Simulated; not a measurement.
# C213N2 defect cell: single point

The task, for C213N2 defect cell: one run (single point).

Method: DFT HSE06, scalar-relativistic, plane waves, PAW.

### 1 The system as given

The structure is orthorhombic, space group Cmm2 (No. 35). Conventional cell: a = 15.146 Å, b = 15.146 Å, c = 10.710 Å, α = 90.00°, β = 90.00°, γ = 90.00°. Around C (site symmetry m) lie 3 C at 1.49 to 1.54 Å. N (site symmetry m) is surrounded by 3 C at 1.47 to 1.48 Å. Around C (site symmetry 1) lie 4 C at 1.49 to 1.56 Å. Around C (site symmetry 1) lie 1 N at 1.47 Å and 3 C at 1.54 to 1.56 Å. C (site symmetry m) is surrounded by 1 N at 1.48 Å and 3 C at 1.54 to 1.55 Å. C (site symmetry m) is surrounded by 4 C at 1.54 to 1.60 Å. C (site symmetry 1) is surrounded by 4 C at 1.54 to 1.56 Å. Around C (site symmetry m) lie 4 C at 1.53 to 1.56 Å. Only part of the 74 independent sites is listed.

As a file:

```
CELL_PARAMETERS angstrom
10.71000 0.00000 0.00000
0.00000 10.71000 0.00000
0.00000 0.00000 10.71000
ATOMIC_POSITIONS crystal
C 0.40723 0.41671 0.41662
C 0.40723 0.58329 0.25004
N 0.59071 0.40914 0.24247
N 0.59071 0.59086 0.42419
C 0.33266 0.33493 0.33249
C 0.33266 0.66507 0.33418
C 0.66687 0.33379 0.32891
C 0.66687 0.66621 0.33776
C 0.33266 0.49915 0.16826
C 0.33266 0.50085 0.49840
C 0.66687 0.49558 0.16712
C 0.66687 0.50442 0.49954
C 0.50389 0.33315 0.16649
C 0.49986 0.33887 0.49446
C 0.49986 0.66113 0.17220
C 0.50389 0.66685 0.50018
C 0.41790 0.41679 0.08472
C 0.41790 0.74861 0.41654
C 0.74836 0.41858 0.41475
C 0.41790 0.25139 0.25012
C 0.41790 0.58321 0.58194
C 0.74836 0.58142 0.25191
C 0.24819 0.41609 0.24942
C 0.58268 0.41936 0.58088
C 0.58268 0.74755 0.25270
C 0.24819 0.58391 0.41724
C 0.58268 0.25245 0.41397
C 0.58268 0.58064 0.08578
C 0.16581 0.50000 0.33333
C 0.49994 0.16734 0.33281
C 0.49994 0.49948 0.00067
C 0.49994 0.50052 0.66600
C 0.49994 0.83266 0.33386
C 0.83340 0.50000 0.33333
C 0.41622 0.74831 0.08502
C 0.75144 0.41596 0.08216
C 0.75144 0.75118 0.41737
C 0.41622 0.25169 0.58164
C 0.75144 0.24882 0.24929
C 0.75144 0.58404 0.58451
C 0.24892 0.41710 0.58363
C 0.24892 0.75030 0.25043
C 0.58380 0.75142 0.58475
C 0.24892 0.24970 0.41623
C 0.24892 0.58290 0.08303
C 0.58380 0.24858 0.08191
C 0.33405 0.33320 0.00065
C 0.33330 0.33407 0.66589
C 0.33330 0.66593 0.00077
C 0.33405 0.66680 0.66601
C 0.66711 0.33276 0.99920
C 0.66626 0.33460 0.66510
C 0.66626 0.66540 0.00156
C 0.66711 0.66724 0.66747
C 0.33405 0.16732 0.16654
C 0.33330 0.16744 0.49926
C 0.33330 0.83256 0.16740
C 0.33405 0.83268 0.50013
C 0.66711 0.16587 0.16610
C 0.66626 0.16823 0.49873
C 0.66626 0.83177 0.16793
C 0.66711 0.83413 0.50057
C 0.16598 0.33302 0.16635
C 0.16632 0.33357 0.49977
C 0.16632 0.66643 0.16690
C 0.16598 0.66698 0.50031
C 0.83420 0.33266 0.16600
C 0.83215 0.33416 0.49917
C 0.83215 0.66584 0.16750
C 0.83420 0.66734 0.50067
C 0.08277 0.41672 0.41661
C 0.41678 0.08378 0.41637
C 0.41678 0.41696 0.74956
C 0.74949 0.74914 0.08420
C 0.08277 0.58328 0.25006
C 0.41678 0.58304 0.91711
C 0.41678 0.91622 0.25029
C 0.74949 0.25086 0.58247
C 0.25018 0.75004 0.58337
C 0.58339 0.08322 0.24978
C 0.58339 0.41645 0.91656
C 0.91672 0.41642 0.24976
C 0.25018 0.24996 0.08329
C 0.58339 0.58355 0.75011
C 0.58339 0.91678 0.41689
C 0.91672 0.58357 0.41691
C 0.16637 0.16653 0.33306
C 0.16637 0.49973 0.99986
C 0.16637 0.50027 0.66680
C 0.16637 0.83347 0.33360
C 0.50028 0.16600 0.99933
C 0.50007 0.16789 0.66544
C 0.50007 0.83211 0.00122
C 0.50028 0.83400 0.66734
C 0.83378 0.16620 0.33293
C 0.83378 0.49960 0.99953
C 0.83378 0.50040 0.66714
C 0.83378 0.83380 0.33374
C 0.08295 0.41637 0.08297
C 0.08295 0.75037 0.41696
C 0.41692 0.08315 0.08327
C 0.41692 0.75007 0.75018
C 0.74983 0.08378 0.41630
C 0.74983 0.41703 0.74956
C 0.08295 0.24963 0.24971
C 0.08295 0.58363 0.58370
C 0.41692 0.24993 0.91648
C 0.41692 0.91685 0.58340
C 0.74983 0.58297 0.91711
C 0.74983 0.91622 0.25036
C 0.25040 0.08352 0.24997
C 0.25040 0.41663 0.91685
C 0.58319 0.08434 0.58256
C 0.58319 0.74922 0.91767
C 0.91624 0.41705 0.58307
C 0.91624 0.74974 0.25038
C 0.25040 0.58337 0.74981
C 0.25040 0.91648 0.41670
C 0.58319 0.25078 0.74900
C 0.58319 0.91566 0.08411
C 0.91624 0.25027 0.41628
C 0.91624 0.58295 0.08360
C 0.99976 0.33325 0.33316
C 0.99976 0.66675 0.33351
C 0.33355 0.00000 0.33333
C 0.66652 0.00000 0.33333
C 0.99976 0.49982 0.16659
C 0.99976 0.50018 0.50008
C 0.33355 0.50000 0.83333
C 0.66652 0.50000 0.83333
C 0.50000 0.99957 0.16686
C 0.50000 0.00043 0.49980
C 0.50000 0.33353 0.83291
C 0.50000 0.66647 0.83376
C 0.08310 0.74985 0.08348
C 0.75014 0.08267 0.08309
C 0.75014 0.75024 0.75067
C 0.08310 0.25015 0.58319
C 0.75014 0.24976 0.91600
C 0.75014 0.91733 0.58358
C 0.25013 0.08365 0.58316
C 0.25013 0.74983 0.91699
C 0.91704 0.75051 0.58385
C 0.25013 0.25017 0.74968
C 0.25013 0.91634 0.08351
C 0.91704 0.24949 0.08282
C 0.16691 0.16652 0.99986
C 0.16675 0.16689 0.66644
C 0.16675 0.83311 0.00023
C 0.16691 0.83348 0.66681
C 0.83341 0.16629 0.99962
C 0.83311 0.16712 0.66622
C 0.83311 0.83288 0.00045
C 0.83341 0.83371 0.66704
C 0.08327 0.08331 0.41654
C 0.08327 0.41680 0.75002
C 0.41667 0.08378 0.74955
C 0.08327 0.58320 0.91664
C 0.08327 0.91669 0.25013
C 0.41667 0.91622 0.91711
C 0.58337 0.08297 0.91630
C 0.91684 0.08283 0.24985
C 0.91684 0.41652 0.91616
C 0.58337 0.91703 0.75036
C 0.91684 0.58348 0.75050
C 0.91684 0.91717 0.41682
C 0.00005 0.33304 0.99952
C 0.99982 0.33345 0.66639
C 0.99982 0.66655 0.00028
C 0.00005 0.66696 0.66714
C 0.33346 0.99974 0.00016
C 0.33346 0.00026 0.66650
C 0.66667 0.99934 0.00014
C 0.66667 0.00066 0.66652
C 0.00005 0.16619 0.16638
C 0.99982 0.16695 0.49988
C 0.99982 0.83305 0.16679
C 0.00005 0.83381 0.50029
C 0.33346 0.16683 0.83308
C 0.33346 0.83317 0.83359
C 0.66667 0.16681 0.83268
C 0.66667 0.83319 0.83399
C 0.16694 0.99990 0.16667
C 0.16694 0.00010 0.50000
C 0.16694 0.33333 0.83323
C 0.16694 0.66667 0.83343
C 0.83325 0.99945 0.16663
C 0.83325 0.00055 0.50004
C 0.83325 0.33330 0.83279
C 0.83325 0.66670 0.83388
C 0.08354 0.08307 0.08322
C 0.08354 0.75011 0.75026
C 0.74994 0.08364 0.74970
C 0.08354 0.24989 0.91641
C 0.08354 0.91693 0.58344
C 0.74994 0.91636 0.91697
C 0.25017 0.08324 0.91658
C 0.91656 0.08371 0.58320
C 0.91656 0.74987 0.91705
C 0.25017 0.91676 0.75009
C 0.91656 0.25013 0.74962
C 0.91656 0.91629 0.08346
C 0.00013 0.00000 0.33333
C 0.00013 0.50000 0.83333
C 0.50017 0.00000 0.83333
C 0.08342 0.08343 0.74990
C 0.08342 0.91657 0.91677
C 0.91674 0.08317 0.91650
C 0.91674 0.91683 0.75016
C 0.00006 0.99976 0.99999
C 0.00006 0.00024 0.66667
C 0.00006 0.16666 0.83309
C 0.00006 0.83334 0.83358
C 0.16681 0.00000 0.83333
C 0.83332 0.00000 0.83333
```

### 2 Triplet at the ground geometry

input.yaml

```yaml
crystal:
  lattice:
    - [10.71, 0.0, 0.0]
    - [0.0, 10.71, 0.0]
    - [0.0, 0.0, 10.71]
  atoms:
    - { symbol: C, position: [0.407225, 0.41671, 0.416623], spin: 1.0 }
    - { symbol: C, position: [0.407225, 0.58329, 0.250044], spin: 1.0 }
    - { symbol: "N", position: [0.590708, 0.409138, 0.242472] }
    - { symbol: "N", position: [0.590708, 0.590862, 0.424195] }
    - { symbol: C, position: [0.332659, 0.334931, 0.332486] }
    - { symbol: C, position: [0.332659, 0.665069, 0.33418] }
    - { symbol: C, position: [0.666872, 0.33379, 0.328912] }
    - { symbol: C, position: [0.666872, 0.66621, 0.337755] }
    - { symbol: C, position: [0.332659, 0.499153, 0.168265] }
    - { symbol: C, position: [0.332659, 0.500847, 0.498402] }
    - { symbol: C, position: [0.666872, 0.495579, 0.167124] }
    - { symbol: C, position: [0.666872, 0.504421, 0.499543] }
    - { symbol: C, position: [0.503888, 0.333155, 0.166489] }
    - { symbol: C, position: [0.499861, 0.338871, 0.494462] }
    - { symbol: C, position: [0.499861, 0.661129, 0.172204] }
    - { symbol: C, position: [0.503888, 0.666845, 0.500178] }
    - { symbol: C, position: [0.417901, 0.416791, 0.084725] }
    - { symbol: C, position: [0.417901, 0.748608, 0.416543] }
    - { symbol: C, position: [0.748358, 0.41858, 0.414754] }
    - { symbol: C, position: [0.417901, 0.251392, 0.250124] }
    - { symbol: C, position: [0.417901, 0.583209, 0.581942] }
    - { symbol: C, position: [0.748358, 0.58142, 0.251913] }
    - { symbol: C, position: [0.248194, 0.416089, 0.249423] }
    - { symbol: C, position: [0.582682, 0.419365, 0.580884] }
    - { symbol: C, position: [0.582682, 0.74755, 0.252698] }
    - { symbol: C, position: [0.248194, 0.583911, 0.417244] }
    - { symbol: C, position: [0.582682, 0.25245, 0.413969] }
    - { symbol: C, position: [0.582682, 0.580635, 0.085783] }
    - { symbol: C, position: [0.165806, 0.5, 0.333333] }
    - { symbol: C, position: [0.499944, 0.167338, 0.332809] }
    - { symbol: C, position: [0.499944, 0.499475, 0.000671] }
    - { symbol: C, position: [0.499944, 0.500525, 0.665996] }
    - { symbol: C, position: [0.499944, 0.832662, 0.333858] }
    - { symbol: C, position: [0.833398, 0.5, 0.333333] }
    - { symbol: C, position: [0.416222, 0.74831, 0.085023] }
    - { symbol: C, position: [0.751441, 0.415959, 0.082157] }
    - { symbol: C, position: [0.751441, 0.751177, 0.417374] }
    - { symbol: C, position: [0.416222, 0.25169, 0.581643] }
    - { symbol: C, position: [0.751441, 0.248823, 0.249292] }
    - { symbol: C, position: [0.751441, 0.584041, 0.58451] }
    - { symbol: C, position: [0.248924, 0.4171, 0.583631] }
    - { symbol: C, position: [0.248924, 0.750298, 0.250433] }
    - { symbol: C, position: [0.583803, 0.75142, 0.584754] }
    - { symbol: C, position: [0.248924, 0.249702, 0.416233] }
    - { symbol: C, position: [0.248924, 0.5829, 0.083035] }
    - { symbol: C, position: [0.583803, 0.24858, 0.081913] }
    - { symbol: C, position: [0.334054, 0.333203, 0.000654] }
    - { symbol: C, position: [0.333297, 0.33407, 0.665893] }
    - { symbol: C, position: [0.333297, 0.66593, 0.000774] }
    - { symbol: C, position: [0.334054, 0.666797, 0.666013] }
    - { symbol: C, position: [0.667112, 0.332764, 0.9992] }
    - { symbol: C, position: [0.666256, 0.334598, 0.665102] }
    - { symbol: C, position: [0.666256, 0.665402, 0.001565] }
    - { symbol: C, position: [0.667112, 0.667236, 0.667467] }
    - { symbol: C, position: [0.334054, 0.167321, 0.166536] }
    - { symbol: C, position: [0.333297, 0.16744, 0.499264] }
    - { symbol: C, position: [0.333297, 0.83256, 0.167403] }
    - { symbol: C, position: [0.334054, 0.832679, 0.50013] }
    - { symbol: C, position: [0.667112, 0.165867, 0.166098] }
    - { symbol: C, position: [0.666256, 0.168231, 0.498735] }
    - { symbol: C, position: [0.666256, 0.831769, 0.167931] }
    - { symbol: C, position: [0.667112, 0.834133, 0.500569] }
    - { symbol: C, position: [0.165983, 0.33302, 0.166353] }
    - { symbol: C, position: [0.166319, 0.333568, 0.499765] }
    - { symbol: C, position: [0.166319, 0.666432, 0.166902] }
    - { symbol: C, position: [0.165983, 0.66698, 0.500314] }
    - { symbol: C, position: [0.834201, 0.332661, 0.165995] }
    - { symbol: C, position: [0.832152, 0.334163, 0.49917] }
    - { symbol: C, position: [0.832152, 0.665837, 0.167497] }
    - { symbol: C, position: [0.834201, 0.667339, 0.500672] }
    - { symbol: C, position: [0.08277, 0.416721, 0.416612] }
    - { symbol: C, position: [0.41678, 0.083775, 0.416374] }
    - { symbol: C, position: [0.41678, 0.416959, 0.749558] }
    - { symbol: C, position: [0.749488, 0.749136, 0.084198] }
    - { symbol: C, position: [0.08277, 0.583279, 0.250055] }
    - { symbol: C, position: [0.41678, 0.583041, 0.917108] }
    - { symbol: C, position: [0.41678, 0.916225, 0.250293] }
    - { symbol: C, position: [0.749488, 0.250864, 0.582469] }
    - { symbol: C, position: [0.250177, 0.750041, 0.583374] }
    - { symbol: C, position: [0.583392, 0.083223, 0.249781] }
    - { symbol: C, position: [0.583392, 0.416448, 0.916556] }
    - { symbol: C, position: [0.916723, 0.416425, 0.249758] }
    - { symbol: C, position: [0.250177, 0.249959, 0.083292] }
    - { symbol: C, position: [0.583392, 0.583552, 0.750111] }
    - { symbol: C, position: [0.583392, 0.916777, 0.416886] }
    - { symbol: C, position: [0.916723, 0.583575, 0.416908] }
    - { symbol: C, position: [0.166374, 0.166529, 0.333062] }
    - { symbol: C, position: [0.166374, 0.499728, 0.999862] }
    - { symbol: C, position: [0.166374, 0.500272, 0.666805] }
    - { symbol: C, position: [0.166374, 0.833471, 0.333605] }
    - { symbol: C, position: [0.500284, 0.165998, 0.999332] }
    - { symbol: C, position: [0.500069, 0.167888, 0.665445] }
    - { symbol: C, position: [0.500069, 0.832112, 0.001221] }
    - { symbol: C, position: [0.500284, 0.834002, 0.667335] }
    - { symbol: C, position: [0.833783, 0.166197, 0.332929] }
    - { symbol: C, position: [0.833783, 0.499596, 0.999531] }
    - { symbol: C, position: [0.833783, 0.500404, 0.667136] }
    - { symbol: C, position: [0.833783, 0.833803, 0.333737] }
    - { symbol: C, position: [0.082945, 0.416371, 0.082968] }
    - { symbol: C, position: [0.082945, 0.750366, 0.416962] }
    - { symbol: C, position: [0.416921, 0.083151, 0.083266] }
    - { symbol: C, position: [0.416921, 0.750068, 0.750182] }
    - { symbol: C, position: [0.749826, 0.083777, 0.416304] }
    - { symbol: C, position: [0.749826, 0.417029, 0.749557] }
    - { symbol: C, position: [0.082945, 0.249634, 0.249705] }
    - { symbol: C, position: [0.082945, 0.583629, 0.583699] }
    - { symbol: C, position: [0.416921, 0.249932, 0.916484] }
    - { symbol: C, position: [0.416921, 0.916849, 0.583401] }
    - { symbol: C, position: [0.749826, 0.582971, 0.91711] }
    - { symbol: C, position: [0.749826, 0.916223, 0.250362] }
    - { symbol: C, position: [0.250405, 0.083519, 0.249968] }
    - { symbol: C, position: [0.250405, 0.416635, 0.916853] }
    - { symbol: C, position: [0.583191, 0.084336, 0.582557] }
    - { symbol: C, position: [0.583191, 0.749224, 0.917669] }
    - { symbol: C, position: [0.916244, 0.417051, 0.583068] }
    - { symbol: C, position: [0.916244, 0.749735, 0.250384] }
    - { symbol: C, position: [0.250405, 0.583365, 0.749814] }
    - { symbol: C, position: [0.250405, 0.916481, 0.416699] }
    - { symbol: C, position: [0.583191, 0.250776, 0.748997] }
    - { symbol: C, position: [0.583191, 0.915664, 0.084109] }
    - { symbol: C, position: [0.916244, 0.250265, 0.416282] }
    - { symbol: C, position: [0.916244, 0.582949, 0.083598] }
    - { symbol: C, position: [0.999758, 0.333253, 0.333157] }
    - { symbol: C, position: [0.999758, 0.666747, 0.333509] }
    - { symbol: C, position: [0.333554, 0.0, 0.333333] }
    - { symbol: C, position: [0.666523, 0.0, 0.333333] }
    - { symbol: C, position: [0.999758, 0.499824, 0.166587] }
    - { symbol: C, position: [0.999758, 0.500176, 0.50008] }
    - { symbol: C, position: [0.333554, 0.5, 0.833333] }
    - { symbol: C, position: [0.666523, 0.5, 0.833333] }
    - { symbol: C, position: [0.500001, 0.999572, 0.166862] }
    - { symbol: C, position: [0.500001, 0.000428, 0.499805] }
    - { symbol: C, position: [0.500001, 0.333528, 0.832906] }
    - { symbol: C, position: [0.500001, 0.666472, 0.833761] }
    - { symbol: C, position: [0.0831, 0.749854, 0.083479] }
    - { symbol: C, position: [0.750138, 0.082667, 0.083091] }
    - { symbol: C, position: [0.750138, 0.750242, 0.750667] }
    - { symbol: C, position: [0.0831, 0.250146, 0.583188] }
    - { symbol: C, position: [0.750138, 0.249758, 0.916] }
    - { symbol: C, position: [0.750138, 0.917333, 0.583576] }
    - { symbol: C, position: [0.25013, 0.083655, 0.58316] }
    - { symbol: C, position: [0.25013, 0.749826, 0.916988] }
    - { symbol: C, position: [0.917036, 0.750513, 0.583846] }
    - { symbol: C, position: [0.25013, 0.250174, 0.749678] }
    - { symbol: C, position: [0.25013, 0.916345, 0.083507] }
    - { symbol: C, position: [0.917036, 0.249487, 0.08282] }
    - { symbol: C, position: [0.166908, 0.166521, 0.999855] }
    - { symbol: C, position: [0.166755, 0.166892, 0.666441] }
    - { symbol: C, position: [0.166755, 0.833108, 0.000226] }
    - { symbol: C, position: [0.166908, 0.833479, 0.666812] }
    - { symbol: C, position: [0.83341, 0.166292, 0.999625] }
    - { symbol: C, position: [0.833111, 0.167117, 0.666217] }
    - { symbol: C, position: [0.833111, 0.832883, 0.00045] }
    - { symbol: C, position: [0.83341, 0.833708, 0.667041] }
    - { symbol: C, position: [0.083268, 0.08331, 0.416536] }
    - { symbol: C, position: [0.083268, 0.416797, 0.750023] }
    - { symbol: C, position: [0.41667, 0.083781, 0.749552] }
    - { symbol: C, position: [0.083268, 0.583203, 0.916644] }
    - { symbol: C, position: [0.083268, 0.91669, 0.25013] }
    - { symbol: C, position: [0.41667, 0.916219, 0.917114] }
    - { symbol: C, position: [0.583365, 0.082968, 0.916301] }
    - { symbol: C, position: [0.916837, 0.082829, 0.24985] }
    - { symbol: C, position: [0.916837, 0.416516, 0.916162] }
    - { symbol: C, position: [0.583365, 0.917032, 0.750365] }
    - { symbol: C, position: [0.916837, 0.583484, 0.750504] }
    - { symbol: C, position: [0.916837, 0.917171, 0.416817] }
    - { symbol: C, position: [5.1e-05, 0.333043, 0.999522] }
    - { symbol: C, position: [0.999816, 0.333454, 0.666387] }
    - { symbol: C, position: [0.999816, 0.666546, 0.00028] }
    - { symbol: C, position: [5.1e-05, 0.666957, 0.667145] }
    - { symbol: C, position: [0.333459, 0.999744, 0.000163] }
    - { symbol: C, position: [0.333459, 0.000256, 0.666504] }
    - { symbol: C, position: [0.66667, 0.999344, 0.000143] }
    - { symbol: C, position: [0.66667, 0.000656, 0.666524] }
    - { symbol: C, position: [5.1e-05, 0.166189, 0.166377] }
    - { symbol: C, position: [0.999816, 0.166946, 0.499879] }
    - { symbol: C, position: [0.999816, 0.833054, 0.166788] }
    - { symbol: C, position: [5.1e-05, 0.833811, 0.50029] }
    - { symbol: C, position: [0.333459, 0.166829, 0.833078] }
    - { symbol: C, position: [0.333459, 0.833171, 0.833589] }
    - { symbol: C, position: [0.66667, 0.16681, 0.832677] }
    - { symbol: C, position: [0.66667, 0.83319, 0.83399] }
    - { symbol: C, position: [0.166943, 0.999901, 0.166666] }
    - { symbol: C, position: [0.166943, 9.9e-05, 0.500001] }
    - { symbol: C, position: [0.166943, 0.333333, 0.833234] }
    - { symbol: C, position: [0.166943, 0.666667, 0.833432] }
    - { symbol: C, position: [0.833254, 0.999453, 0.166629] }
    - { symbol: C, position: [0.833254, 0.000547, 0.500037] }
    - { symbol: C, position: [0.833254, 0.333296, 0.832786] }
    - { symbol: C, position: [0.833254, 0.666704, 0.833881] }
    - { symbol: C, position: [0.083542, 0.083073, 0.083222] }
    - { symbol: C, position: [0.083542, 0.750111, 0.75026] }
    - { symbol: C, position: [0.749944, 0.083636, 0.749697] }
    - { symbol: C, position: [0.083542, 0.249889, 0.916407] }
    - { symbol: C, position: [0.083542, 0.916927, 0.583444] }
    - { symbol: C, position: [0.749944, 0.916364, 0.916969] }
    - { symbol: C, position: [0.250172, 0.083243, 0.916577] }
    - { symbol: C, position: [0.916559, 0.083715, 0.583203] }
    - { symbol: C, position: [0.916559, 0.749869, 0.917049] }
    - { symbol: C, position: [0.250172, 0.916757, 0.75009] }
    - { symbol: C, position: [0.916559, 0.250131, 0.749618] }
    - { symbol: C, position: [0.916559, 0.916285, 0.083464] }
    - { symbol: C, position: [0.000133, 0.0, 0.333333] }
    - { symbol: C, position: [0.000133, 0.5, 0.833333] }
    - { symbol: C, position: [0.500173, 0.0, 0.833333] }
    - { symbol: C, position: [0.083417, 0.083432, 0.749901] }
    - { symbol: C, position: [0.083417, 0.916568, 0.916765] }
    - { symbol: C, position: [0.916744, 0.08317, 0.916503] }
    - { symbol: C, position: [0.916744, 0.91683, 0.750164] }
    - { symbol: C, position: [6.2e-05, 0.999756, 0.999993] }
    - { symbol: C, position: [6.2e-05, 0.000244, 0.666673] }
    - { symbol: C, position: [6.2e-05, 0.16666, 0.833089] }
    - { symbol: C, position: [6.2e-05, 0.83334, 0.833578] }
    - { symbol: C, position: [0.166807, 0.0, 0.833333] }
    - { symbol: C, position: [0.83332, 0.0, 0.833333] }
magnetization:
  spin_polarized: true
scf:
  occupations: { method: explicit, values: { up: [[1, 1]], down: [[0, 0]] } }
  n_extra_bands: 6
output:
  forces: true
  stress: false
  eigenvalues: true
kpoints:
  mp_grid: { grid: [1, 1, 1] }
hamiltonian:
  xc: hse06
```

Command:

```
$ dft run input.yaml --threads 8 --pin off --max-ram 18432MiB --backend cpu --events-out ev --progress --plain --runs-dir out
```

Output, cut to the lines that bear on the results:

```text
Warning: the atoms were moved onto the symmetric positions of the space group found under crystal.symmetry.tolerance 1.0e-5 (fractional; no operation is sought that the atoms, as they stand in a round, miss by more than twice it, and no atom is moved by as much as it), and the run uses [...]
Warning: RAYON_NUM_THREADS=8 ignored (pool sized by the plan → 8); use --threads N
scf.n_extra_bands = 6 over 432 filled bands (N_el = 862.0): the run solves 438 bands
[...]
Pseudopotentials: kind: paw
Pseudopotential: C, paw, valence charge 4, recommended cutoff 420 eV (normal), C.paw
Pseudopotential: N, paw, valence charge 5, recommended cutoff 420 eV (normal), N.paw
Functional definition: HSE06
[...]
davidson cushion auto → on  (no smearing: the cushion is to keep the highest requested band from converging to the state above it; pin scf.eigensolver.cushion to override)
Crystal: 215 atoms, lattice volume = 1228.481 Å³
[...]
hybrid outer 2: dexx = +5.355e-6 eV, tail = 6.53e-9 eV, Δε = 1.24e-3 eV (about 9.31e-6 eV left of the loop's levels), ΔF = 2.31e-3 eV/Å (tail 9.88e-5)
hybrid SCF converged: 2 outer / 15 inner (+13 warm-up), last move |dexx| = 5.36e-6 eV, tail = 6.53e-9 eV
Magnetization: 2.0000 μB (432.0000 up, 430.0000 down)
Absolute magnetization: 2.3241 μB (∫|ρ↑−ρ↓|, with the PAW one-centre terms)
Spin contamination: 0.0099 ħ² per cell (⟨S²⟩ above its minimum at these occupations)
[...]
Free energy (F): -54197.370807 eV
Frozen-core exchange: fock
[...]
E sigma→0 (E₀):  -54197.370807 eV
Fermi energy:    13.597082 eV
[...]
--- Forces (eV/Å), atoms counted from 1 ---
  atom   1  C      0.84536967    -2.03397393     2.03397393
  atom   2  C      0.84536967     2.03397393    -2.03397393
  atom   3  N     -0.38546714    -0.01574769    -0.01574769
  atom   4  N     -0.38546714     0.01574769     0.01574769
  atom   5  C     -0.04846734    -0.06448356    -0.34947054
  atom   6  C     -0.04846734     0.06448356     0.34947054
  atom   7  C     -0.06980151    -0.01030588     0.10058696
  atom   8  C     -0.06980151     0.01030588    -0.10058696
[...]
--- Band table (eV) ---
[...]
```

Wall time 3.4 min (8 threads of AMD EPYC 9R45 (Zen 5), shared host); peak memory 6.9 GiB.

### 3 Results

| step | energy (eV) | gap on the mesh (eV) | moment (μB/cell) | largest site moment (μB) | time |
| --- | --- | --- | --- | --- | --- |
| 2 | -54197.371 | 1.52 | 2.00 | 0.34 | 3.4 min |

**Reading.** The magnetic state reached may not be the lowest one.
